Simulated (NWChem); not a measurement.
# cyclopentadiene (C5H6); SMILES C1C=CCC=1

```xyz
11

C      0.7341     0.0000    -0.9999
C      1.1839     0.0000     0.2869
C      0.0000     0.0000     1.2137
C     -1.1839     0.0000     0.2869
C     -0.7341     0.0000    -0.9999
H      1.3590     0.0000    -1.9045
H      2.2307     0.0000     0.6192
H      0.0000     0.8851     1.8919
H      0.0000    -0.8851     1.8919
H     -2.2307     0.0000     0.6192
H     -1.3590     0.0000    -1.9045
```
Atoms are numbered in this order, from 1.

Results from NWChem. All runs use the structure optimised with PBE-D3(BJ)/def2-SVP. Level: PBE0/def2-SVP with SMD (1 M gas to 1 M solution), gas-phase geometry.

Problem. Order these by “solvation free energy (kcal/mol)”, lowest first: dimethyl sulfoxide; dichloromethane; ethyl acetate; water.

Solution. dichloromethane (-5.7), ethyl acetate (-4.7), dimethyl sulfoxide (-3.4), water (-0.9)
